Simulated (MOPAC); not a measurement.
# One shape, several levels: SnH4O4 (Sn(OH)4)

Aim: a comparison of 4 runs (MNDO, PM3, PM6, PM7) of SnH4O4 (Sn(OH)4). 

The calculation is run with MOPAC 23.2.5.

9 further runs of the same task are left out: 5 that didn't finish, 4 set aside as unsound or not needed.

### 1 The structure to begin with

SnH4O4: 9 atoms, total charge 0, spin state singlet. As SMILES, `[OH][Sn]([OH])([OH])[OH]`. Geometry: a GFN2-xTB relaxation, a rough one for these elements and not checked as a minimum. This is one conformer, not always the lowest.

Bond lengths: Sn1–O2 1.888 Å, Sn1–O4 1.888 Å, Sn1–O6 1.888 Å, Sn1–O8 1.888 Å, O2–H3 0.958 Å, O4–H5 0.958 Å, O6–H7 0.959 Å, O8–H9 0.958 Å. Angles: O2–Sn1–O4 107.2°, O2–Sn1–O6 107.2°, O2–Sn1–O8 114.2°, O4–Sn1–O6 114.1°, O4–Sn1–O8 107.2°, O6–Sn1–O8 107.2°, Sn1–O2–H3 114.7°, Sn1–O4–H5 114.7°, Sn1–O6–H7 114.7°, Sn1–O8–H9 114.7°.

### 2 Energy and forces at MNDO (run 1)

Contents of h4o4sn.mop:

```
MNDO 1SCF BONDS DISP GRADIENTS AUX(PRECISION=6) THREADS=1
Sn(OH)4

Sn -0.000160 1 -0.000060 1 0.001790 1
O -0.024250 1 0.062780 1 1.888160 1
H -0.823370 1 0.432580 1 2.266500 1
O 1.809820 1 -0.053710 1 -0.531760 1
H 2.408600 1 0.433650 1 0.035710 1
O -0.942290 1 1.513520 1 -0.618100 1
H -1.306500 1 1.424950 1 -1.500330 1
O -0.842940 1 -1.521780 1 -0.731580 1
H -0.278910 1 -2.291940 1 -0.810380 1
```

Started as:

```console
$ mopac h4o4sn.mop
```

h4o4sn.out:

```text
MOPAC v23.2.5
MNDO CALCULATION RESULTS
[...]
           Empirical Formula: H4 O4 Sn  =     9 atoms
      MOLECULAR POINT GROUP   :   S4
[...]
     SCF FIELD WAS ACHIEVED
[...]
                              SUM =       -126.78534 KCAL/MOL = FINAL HEAT OF FORMATION
          TOTAL ENERGY            =      -1439.42037 EV
          ELECTRONIC ENERGY       =      -3715.32979 EV
          CORE-CORE REPULSION     =       2275.90942 EV
          COSMO AREA              =        117.72 SQUARE ANGSTROMS
          COSMO VOLUME            =        105.38 CUBIC ANGSTROMS
          GRADIENT NORM           =        152.66335          =       50.88778 PER ATOM
          IONIZATION POTENTIAL    =         11.915305 EV
          HOMO LUMO ENERGIES (EV) =        -11.915 -1.546
          NO. OF FILLED LEVELS    =         16
          MOLECULAR WEIGHT        =        186.7192         POINT GROUP:  S4
[...]
 DIPOLE           X         Y         Z       TOTAL
 POINT-CHG.    -0.001    -0.004    -0.010     0.010
 HYBRID        -0.000    -0.001    -0.010     0.010
 SUM           -0.001    -0.005    -0.020     0.020
[...]
 * JOB ENDED NORMALLY *
[...]
```

Wall time 0.04 s (1 thread of Arm Neoverse V2, shared host).

### 3 Energy and forces at PM3 (run 2)

Contents of job.mop:

```
DISP BONDS GRADIENTS 1SCF PM3 AUX(PRECISION=6) T=10M THREADS=1
H4O4Sn gradient

Sn    -0.000160 +1    -0.000060 +1     0.001790 +1
O     -0.024250 +1     0.062780 +1     1.888160 +1
H     -0.823370 +1     0.432580 +1     2.266500 +1
O      1.809820 +1    -0.053710 +1    -0.531760 +1
H      2.408600 +1     0.433650 +1     0.035710 +1
O     -0.942290 +1     1.513520 +1    -0.618100 +1
H     -1.306500 +1     1.424950 +1    -1.500330 +1
O     -0.842940 +1    -1.521780 +1    -0.731580 +1
H     -0.278910 +1    -2.291940 +1    -0.810380 +1
```

Started as:

```console
$ mopac job.mop
```

job.out:

```text
MOPAC v23.2.5
PM3 CALCULATION RESULTS
[...]
           Empirical Formula: H4 O4 Sn  =     9 atoms
      MOLECULAR POINT GROUP   :   S4
[...]
     SCF FIELD WAS ACHIEVED
[...]
                              SUM =       -199.58190 KCAL/MOL = FINAL HEAT OF FORMATION
          TOTAL ENERGY            =      -1319.70378 EV
          ELECTRONIC ENERGY       =      -3604.82096 EV
          CORE-CORE REPULSION     =       2285.11717 EV
          COSMO AREA              =        117.72 SQUARE ANGSTROMS
          COSMO VOLUME            =        105.38 CUBIC ANGSTROMS
          GRADIENT NORM           =        104.38723          =       34.79574 PER ATOM
          IONIZATION POTENTIAL    =         12.222613 EV
          HOMO LUMO ENERGIES (EV) =        -12.223 -0.689
          NO. OF FILLED LEVELS    =         16
          MOLECULAR WEIGHT        =        186.7192         POINT GROUP:  S4
[...]
 DIPOLE           X         Y         Z       TOTAL
 POINT-CHG.    -0.002    -0.004    -0.012     0.013
 HYBRID        -0.000    -0.001    -0.008     0.008
 SUM           -0.002    -0.005    -0.020     0.021
[...]
 * JOB ENDED NORMALLY *
[...]
```

Wall time 0.04 s (1 thread of Arm Neoverse V2, shared host).

Run 3 isn't shown in full; the table further down has it.

### 4 Energy and gradient at PM7 (run 4)

Contents of job.mop:

```
PM7 1SCF DISP GRADIENTS BONDS AUX(PRECISION=9) THREADS=1
Sn(OH)4, PM7

Sn -0.000160 1 -0.000060 1 0.001790 1
O -0.024250 1 0.062780 1 1.888160 1
H -0.823370 1 0.432580 1 2.266500 1
O 1.809820 1 -0.053710 1 -0.531760 1
H 2.408600 1 0.433650 1 0.035710 1
O -0.942290 1 1.513520 1 -0.618100 1
H -1.306500 1 1.424950 1 -1.500330 1
O -0.842940 1 -1.521780 1 -0.731580 1
H -0.278910 1 -2.291940 1 -0.810380 1
```

Started as:

```console
$ mopac job.mop
```

job.out:

```text
MOPAC v23.2.5
PM7 CALCULATION RESULTS
[...]
           Empirical Formula: H4 O4 Sn  =     9 atoms
      MOLECULAR POINT GROUP   :   S4
[...]
     SCF FIELD WAS ACHIEVED
[...]
                              SUM =       -197.72831 KCAL/MOL = FINAL HEAT OF FORMATION
          TOTAL ENERGY            =      -1326.05552 EV
          ELECTRONIC ENERGY       =      -3527.14535 EV
          CORE-CORE REPULSION     =       2201.08983 EV
          COSMO AREA              =        117.72 SQUARE ANGSTROMS
          COSMO VOLUME            =        105.38 CUBIC ANGSTROMS
          GRADIENT NORM           =         41.38170          =       13.79390 PER ATOM
          IONIZATION POTENTIAL    =         11.611912 EV
          HOMO LUMO ENERGIES (EV) =        -11.612  1.110
          NO. OF FILLED LEVELS    =         16
          MOLECULAR WEIGHT        =        186.7192         POINT GROUP:  S4
[...]
 DIPOLE           X         Y         Z       TOTAL
 POINT-CHG.    -0.003    -0.004    -0.024     0.024
 HYBRID         0.000    -0.001    -0.002     0.002
 SUM           -0.002    -0.005    -0.026     0.027
[...]
 * JOB ENDED NORMALLY *
[...]
```

It took 0.04 s on 1 thread of Arm Neoverse V2, shared host.

### 5 The series

```
run  level  heat of formation (kcal/mol)  dipole moment (D)  HOMO energy (eV)  LUMO energy (eV)  wall time
  1   MNDO                       -126.79               0.02            -11.91             -1.55     0.04 s
  2    PM3                       -199.58               0.02            -12.22             -0.69     0.04 s
  3    PM6                       -176.86               0.03            -12.30             -0.74     0.04 s
  4    PM7                       -197.73               0.03            -11.61              1.11     0.04 s
```

### 6 What came out

| quantity | value |
| --- | --- |
| run 4: total energy | -48.73164 Eh |
| run 4: dipole moment | 0.03 D |
| run 4: HOMO energy | -11.61 eV |
| run 4: LUMO energy | 1.11 eV |
| run 4: HOMO–LUMO gap | 12.72 eV |
| run 4: dispersion energy | -2.27 kJ/mol |
| run 4: heat of formation at this unrelaxed shape | -197.7 kcal/mol |
| run 4: largest force on an atom | 0.804 eV/Å |

In words: The HOMO–LUMO gap runs from 10.37 eV (MNDO) to 12.72 eV (PM7). Force-field and semi-empirical energies have zeros of their own, so their totals don't compare. All runs together took 0.16 s, the longest 0.04 s.
